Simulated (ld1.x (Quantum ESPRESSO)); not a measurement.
# Pseudopotential generation for thorium: ultrasoft, PBE

Task: generate the file, and judge it by its errors in other configurations, its logarithmic derivatives, its ghosts and its cutoff.

The numbers are computed with ld1.x (Quantum ESPRESSO) 7.5 (PBE, scalar-relativistic, spin-unpolarised reference atom).

## (1) Settings

Typed settings, in words:

```
element                 : thorium (Th, Z = 90)
type                    : ultrasoft
frozen core             : [Rn]
valence charge          : 4
reference configuration : 5f0 6d2 7s0 7p0 (charge +2)
partial waves           : 7s (bound, empty): rcut 2.65, rcutus 3.00 bohr; 7s channel at 2.35 Ry: rcut 2.65, rcutus 3.00 bohr; 7p (bound, empty): rcut 3.50, rcutus 4.70 bohr; 7p channel at 0.4 Ry: rcut 3.50, rcutus 4.70 bohr; 6d (bound): rcut 2.50, rcutus 2.85 bohr; 6d channel at 3.2 Ry: rcut 2.50, rcutus 2.85 bohr; 5f (bound, empty): rcut 1.50, rcutus 1.60 bohr; 5f channel at -0.55 Ry: rcut 1.50, rcutus 1.60 bohr
local potential         : all-electron potential smoothed inside 1.30 bohr (lloc = -1)
core correction         : Bessel-smoothed model core, default radius (core density twice the valence density)
augmentation charge     : PSQ, inside the norm-conserving radii
```

An earlier all-electron run gives the scale for the radii.

All-electron outer shells of the reference configuration (PBE, scalar-relativistic, ld1.x):

```
shell  level (eV)  outermost node (bohr)  outermost maximum (bohr)
   6s      -58.80                   0.81                      1.42
   6p      -36.16                   0.92                      1.67
   5f      -16.62                   0.46                      1.15
   7s      -14.99                   1.80                      3.28
   6d      -14.90                   1.12                      2.31
   7p      -10.27                   2.21                      4.16
```

## (2) Generating the potential

Th.in

```
 &input
   title='Th', zed=90., rel=1, dft='PBE', iswitch=3,
   config='[Rn] 5f0 6d2 7s0 7p0',
   nld=4, rlderiv=5.10, eminld=-3.0, emaxld=5.0, deld=0.02
 /
 &inputp
   pseudotype=3, tm=.true., lloc=-1, rcloc=1.30,
   nlcc=.true., new_core_ps=.true.,
   which_augfun='PSQ', rmatch_augfun_nc=.true.,
   file_pseudopw='Th.UPF', file_wfcaegen='ae.wfc', file_wfcncgen='nc.wfc', file_beta='beta', file_chi='chi', file_wfcusgen='us.wfc'
 /
8
7S  1  0   0.00   0.00  2.65  3.00  0.0
7S  1  0   0.00   2.35  2.65  3.00  0.0
7P  2  1   0.00   0.00  3.50  4.70  0.0
7P  2  1   0.00   0.40  3.50  4.70  0.0
6D  3  2   2.00   0.00  2.50  2.85  0.0
6D  3  2   0.00   3.20  2.50  2.85  0.0
5F  4  3   0.00   0.00  1.50  1.60  0.0
5F  4  3   0.00  -0.55  1.50  1.60  0.0
 &test
   configts(1)='5f0 6d2 7s0 7p0'
 /
```

Launch:

```bash
$ ld1.x < Th.in > Th.out
```

What the program wrote to Th.out (without the banner and most projector matrices):

```text
     Program LD1 v.7.5
     --------------------------- All-electron run ----------------------------

     Th
     scalar relativistic calculation

     atomic number is 90.00
     dft =PBE   lsd =0 sic =0 latt =0  beta=0.20 tr2=1.0E-14
     Exchange-correlation= PBE
                           (   1   4   3   4   0   0   0)
     mesh =1289 r(mesh) =  99.50325 a.u. xmin = -7.00 dx = 0.01250
     1 Ry =  13.60569312 eV, c = 137.03599908

     n l     nl                  e(Ry)          e(Ha)          e(eV)
     1 0     1S 1( 2.00)     -8090.5051     -4045.2526   -110076.9302
     2 0     2S 1( 2.00)     -1501.0134      -750.5067    -20422.3270
     2 1     2P 1( 6.00)     -1255.5822      -627.7911    -17083.0657
     3 0     3S 1( 2.00)      -376.9203      -188.4602     -5128.2625
     3 1     3P 1( 6.00)      -308.4314      -154.2157     -4196.4226
     4 0     4S 1( 2.00)       -95.4888       -47.7444     -1299.1915
     4 1     4P 1( 6.00)       -73.1079       -36.5539      -994.6835
     3 2     3D 1(10.00)      -247.1846      -123.5923     -3363.1184
     5 0     5S 1( 2.00)       -21.7764       -10.8882      -296.2833
     5 1     5P 1( 6.00)       -14.9623        -7.4811      -203.5724
     4 2     4D 1(10.00)       -49.9557       -24.9779      -679.6820
     6 0     6S 1( 2.00)        -4.3215        -2.1607       -58.7968
     5 2     5D 1(10.00)        -7.6348        -3.8174      -103.8765
     4 3     4F 1(14.00)       -25.1691       -12.5845      -342.4425
     6 1     6P 1( 6.00)        -2.6578        -1.3289       -36.1611
     5 3     5F 1( 0.00)        -1.2217        -0.6109       -16.6221
     6 2     6D 1( 2.00)        -1.0948        -0.5474       -14.8951
     7 0     7S 1( 0.00)        -1.1021        -0.5510       -14.9946
     7 1     7P 1( 0.00)        -0.7548        -0.3774       -10.2698

     final scf error:  9.6E-15 reached in  40 iterations

     Etot =  -52893.831816 Ry,  -26446.915908 Ha, -719657.243787 eV

     Ekin =   61730.665674 Ry,   30865.332837 Ha,  839888.493439 eV
     Encl = -133381.488711 Ry,  -66690.744356 Ha,-1814747.603696 eV
     Eh   =   19663.221816 Ry,    9831.610908 Ha,  267531.761842 eV
     Exc  =    -906.230595 Ry,    -453.115297 Ha,  -12329.895372 eV

     normalization and overlap integrals

     s(1S/1S) =  1.000000  <r> =   0.0141  <r2> =    0.0003  r(max) =   0.0084
     s(2S/2S) =  1.000000  <r> =   0.0592  <r2> =    0.0042  r(max) =   0.0498
     s(2P/2P) =  1.000000  <r> =   0.0549  <r2> =    0.0037  r(max) =   0.0423
     s(3S/3S) =  1.000000  <r> =   0.1527  <r2> =    0.0267  r(max) =   0.1405
     s(3P/3P) =  1.000000  <r> =   0.1565  <r2> =    0.0284  r(max) =   0.1441
     s(4S/4S) =  1.000000  <r> =   0.3316  <r2> =    0.1240  r(max) =   0.3167
     s(4P/4P) =  1.000000  <r> =   0.3565  <r2> =    0.1442  r(max) =   0.3371
     s(3D/3D) =  1.000000  <r> =   0.1422  <r2> =    0.0236  r(max) =   0.1165
     s(5S/5S) =  1.000000  <r> =   0.6971  <r2> =    0.5429  r(max) =   0.6621
     s(5P/5P) =  1.000000  <r> =   0.7847  <r2> =    0.6907  r(max) =   0.7318
     s(4D/4D) =  1.000000  <r> =   0.3707  <r2> =    0.1581  r(max) =   0.3371
     s(6S/6S) =  1.000000  <r> =   1.5327  <r2> =    2.6201  r(max) =   1.4193
     s(5D/5D) =  1.000000  <r> =   0.9284  <r2> =    0.9787  r(max) =   0.8292
     s(4F/4F) =  1.000000  <r> =   0.3702  <r2> =    0.1610  r(max) =   0.2975
     s(6P/6P) =  1.000000  <r> =   1.8626  <r2> =    3.8868  r(max) =   1.6698
     s(5F/5F) =  1.000000  <r> =   1.5474  <r2> =    2.9234  r(max) =   1.1476
     s(6D/6D) =  1.000000  <r> =   2.7506  <r2> =    8.6211  r(max) =   2.3110
     s(7S/7S) =  1.000000  <r> =   3.5729  <r2> =   14.1990  r(max) =   3.2795
     s(7P/7P) =  1.000000  <r> =   4.5099  <r2> =   22.5937  r(max) =   4.1586

     ------------------------ End of All-electron run ------------------------

     --------------------- Generating US pseudopotential ---------------------

      Generating local potential from pseudized AE potential:
      Matching radius rcloc =   1.3000

      Local pseudo, rcloc= 1.284 Estimated cut-off energy=    14.77 Ry

      Computing core charge for nlcc:

       r > 2.59 : true rho core
      Core charge pseudized with two Bessel functions
      Integrated core pseudo-charge :  12.01
      Wfc-us  7S rcutus= 3.005  Estimated cut-off energy=    13.41 Ry
      Wfc-us  7S rcutus= 3.005  Estimated cut-off energy=     9.55 Ry
      Wfc-us  7P rcutus= 4.712  Estimated cut-off energy=     3.52 Ry
      Wfc-us  7P rcutus= 4.712  Estimated cut-off energy=     6.67 Ry
      Wfc-us  6D rcutus= 2.858  Estimated cut-off energy=    14.03 Ry
      Wfc-us  6D rcutus= 2.858  Estimated cut-off energy=    13.33 Ry
      Wfc-us  5F rcutus= 1.608  Estimated cut-off energy=    60.35 Ry
      Wfc-us  5F rcutus= 1.608  Estimated cut-off energy=    63.09 Ry

     Q pseudized with Bessel functions
     Expected ecutrho=     259.9901 due to l1=  3   l2=  3

     ------------------- End of pseudopotential generation -------------------

     [... the all-electron block is printed once more ...]


     Computing logarithmic derivative in   5.11133

       Warning: n=1, l=0 expected 0 nodes, found 1
       Setting wfc to zero for this iteration
       (This warning will only be printed once per wavefunction)

       Zero norm: self consistency problem; state:  3 (l=  0, j=0.0)
     Computing logarithmic derivative in   5.11133
     Computing the partial wave expansion
     R is outside the sphere for l=    0 j= 0.00
     R is outside the sphere for l=    0 j= 0.00
     R is outside the sphere for l=    1 j= 0.00
     R is outside the sphere for l=    1 j= 0.00
     R is outside the sphere for l=    2 j= 0.00
     R is outside the sphere for l=    2 j= 0.00
     R is outside the sphere for l=    3 j= 0.00
     R is outside the sphere for l=    3 j= 0.00

     ---------------------- Testing the pseudopotential ----------------------

     Th
     scalar relativistic calculation

     atomic number is 90.00   valence charge is  4.00
     dft =PBE   lsd =0 sic =0 latt =0  beta=0.20 tr2=1.0E-14
     mesh =1289 r(mesh) =  99.50325 xmin = -7.00 dx = 0.01250

     n l     nl             e AE (Ry)        e PS (Ry)    De AE-PS (Ry)
     4 3     5F   1( 0.00)       -1.22170       -1.22170       -0.00001
     3 2     6D   1( 2.00)       -1.09477       -1.09477        0.00000
     1 0     7S   1( 0.00)       -1.10208       -1.10208        0.00000
     2 1     7P   1( 0.00)       -0.75482       -0.75482        0.00000

     eps = 1.9E-17  iter =  3

     Etot =  -52893.831816 Ry,  -26446.915908 Ha, -719657.243787 eV
     Etotps =   -16.021338 Ry,      -8.010669 Ha,    -217.981403 eV

     Ekin =       3.453609 Ry,       1.726805 Ha,      46.988750 eV
     Encl =      -8.204233 Ry,      -4.102117 Ha,    -111.624280 eV
     Ehrt =       1.309710 Ry,       0.654855 Ha,      17.819510 eV
     Ecxc =     -14.030106 Ry,      -7.015053 Ha,    -190.889319 eV
     (Ecc =     -12.592156 Ry,      -6.296078 Ha,    -171.325008 eV)
     Epseu=       1.449683 Ry,       0.724841 Ha,      19.723936 eV

     ---------------------- End of pseudopotential test ----------------------
```

Run time: 1.5 s. Hardware: 1 thread of Neoverse-V1, shared host. (Generation and the later configuration tests together.)

All-electron and pseudo partial waves u(r) = r·R(r), from the program's wave files:

```csv
r (bohr),7s AE,7s PS
0.235,0.1433,0.4145
0.470,-0.1730,0.7484
0.705,-0.1131,0.9412
0.940,0.1920,0.9670
1.175,0.3379,0.8380
1.410,0.2904,0.5975
1.645,0.1302,0.3046
1.880,-0.0671,0.0169
2.115,-0.2538,-0.2249
2.350,-0.4065,-0.4028
2.585,-0.5181,-0.5199
2.820,-0.5897,-0.5901
3.055,-0.6267,-0.6267
3.290,-0.6360,-0.6360
3.525,-0.6241,-0.6241
3.760,-0.5970,-0.5970
3.995,-0.5597,-0.5597
4.230,-0.5163,-0.5163
4.465,-0.4699,-0.4699
4.700,-0.4227,-0.4227
4.935,-0.3765,-0.3765
5.170,-0.3323,-0.3323
5.405,-0.2911,-0.2911
5.640,-0.2532,-0.2532
5.875,-0.2188,-0.2188
6.110,-0.1880,-0.1880
```

## (3) Testing the new file in other configurations

Th.test.in

```
 &input
   title='Th', zed=90., rel=1, dft='PBE', iswitch=2,
   config='[Rn] 5f0 6d2 7s0 7p0'
 /
 &test
   file_pseudo='Th.UPF', nconf=8,
   configts(1)='5f0 6d2 7s0 7p0',
   configts(2)='5f0 6d2 7s2 7p0',
   configts(3)='5f0 6d2 7s1 7p0',
   configts(4)='5f0 6d1 7s0 7p0',
   configts(5)='5f0 6d1 7s2 7p1',
   configts(6)='5f0 6d3 7s0 7p0',
   configts(7)='5f0 6d2 7s1.5 7p0',
   configts(8)='5f0 6d2.5 7s1.5 7p0'
 /
```

Launch:

```bash
$ ld1.x < Th.test.in > Th.test.out
```

Th.test.out, the pseudopotential blocks, each with the warnings that came before it:

```text
     Warning: n=1, l=0 expected 0 nodes, found 1
     ---------------------- Testing the pseudopotential ----------------------

     Th
     scalar relativistic calculation

     atomic number is 90.00   valence charge is  4.00
     dft =PBE   lsd =0 sic =0 latt =0  beta=0.20 tr2=1.0E-14
     mesh =1289 r(mesh) =  99.50325 xmin = -7.00 dx = 0.01250

     n l     nl             e AE (Ry)        e PS (Ry)    De AE-PS (Ry)
     4 3     5F   1( 0.00)       -1.22170       -1.22170       -0.00001
     3 2     6D   1( 2.00)       -1.09477       -1.09477        0.00000
     1 0     7S   1( 0.00)       -1.10208       -1.10208        0.00000
     2 1     7P   1( 0.00)       -0.75482       -0.75482        0.00000

     eps = 1.9E-17  iter =  3

     Etot =  -52893.831816 Ry,  -26446.915908 Ha, -719657.243785 eV
     Etotps =   -16.021338 Ry,      -8.010669 Ha,    -217.981403 eV

     Ekin =       3.453609 Ry,       1.726805 Ha,      46.988750 eV
     Encl =      -8.204233 Ry,      -4.102117 Ha,    -111.624280 eV
     Ehrt =       1.309710 Ry,       0.654855 Ha,      17.819510 eV
     Ecxc =     -14.030106 Ry,      -7.015053 Ha,    -190.889319 eV
     (Ecc =     -12.592156 Ry,      -6.296078 Ha,    -171.325008 eV)
     Epseu=       1.449683 Ry,       0.724841 Ha,      19.723936 eV

     ---------------------- End of pseudopotential test ----------------------
```

7 tests gave no usable energy difference (5f0 6d2 7s2 7p0; 5f0 6d2 7s1 7p0; 5f0 6d1 7s0 7p0; 5f0 6d1 7s2 7p1; others); the test run stopped with "negative rho".

## (4) Logarithmic derivatives

Taken from the files of the generation run. The phase is arctan(r·u′/u) with u = r·R, unwrapped, with energies in Ry. A pole is an energy at which the radial function vanishes at the test radius. The pseudo phase is shifted by a multiple of π to meet the all-electron one at the reference energy. Levels narrower than the energy grid can be missing from the poles. Left out: s, p, where the overlap operator is not positive , so their phases aren't trusted. The last column is the largest difference on the grid between −1 and +1 Ry.

| channel | radius (bohr) | reference (Ry) | poles AE | poles PS | window around the reference with phases within 0.05 rad (Ry) | largest difference near zero (rad) |
| --- | --- | --- | --- | --- | --- | --- |
| d | 5.11 | -1.09 | -1.04, 0.71, 3.44 | -1.04, 0.68, 2.70, 3.44 | below 1.6 | 0.041 |
| f | 5.11 | -1.22 | -1.21, 0.33, 2.38 | -1.21, 0.33, 2.38 | below 3.6 | 0.000 |

Phases (rad) along the scan:

```csv
E (Ry),d AE,d PS,f AE,f PS
-3.00,1.440,1.440,1.447,1.447
-2.52,1.423,1.423,1.433,1.433
-2.04,1.395,1.395,1.413,1.413
-1.56,1.337,1.337,1.380,1.380
-1.08,-1.409,-1.409,-1.805,-1.805
-0.60,-1.930,-1.932,-2.012,-2.012
-0.12,-3.758,-3.799,-4.193,-4.193
0.36,-4.604,-4.611,-4.724,-4.725
0.84,-4.742,-4.748,-4.937,-4.937
1.32,-4.857,-4.870,-6.997,-7.005
1.80,-5.324,-5.480,-7.732,-7.733
2.28,-7.573,-7.608,-7.838,-7.839
2.76,-7.769,-10.885,-7.906,-7.908
3.24,-7.834,-10.976,-8.009,-8.014
3.72,-7.879,-11.020,-8.886,-9.077
4.20,-7.929,-11.067,-10.804,-10.819
4.68,-8.031,-11.157,-10.928,-10.934
```

## (5) Cutoff and ghost test in a Bessel basis

A separate test, outside the generator: the pseudo-atom's Hamiltonian at the reference potential is diagonalised in spherical Bessel functions j_l(qr) that vanish at 20 bohr, with q² up to the cutoff.

No cutoffs are read. The overlap operator is not positive in s, p (lowest eigenvalue -0.060), so the test is not defined there. The ghost test is not conclusive.

## (6) Outcome

| quantity | value |
| --- | --- |
| cutoffs | not determined |
| bound ghosts | not determined |
| configuration tests | no usable energy difference |
| largest phase difference near zero energy, channels read | 0.041 rad |
| lowest eigenvalue of the overlap (Bessel basis) | -0.060 (p) |
| density cutoff estimated by the generator | 260 Ry |

The overlap operator is not positive definite in s, p, so a plane-wave run would break down once the basis is large enough. The test run broke off, so later configurations gave nothing; no test gave an energy difference. No cutoffs are read. Ghosts could not be judged. Of the channels read, d scatters worst near zero energy, by up to 0.04 rad. All of this concerns the isolated atom, not yet a solid.
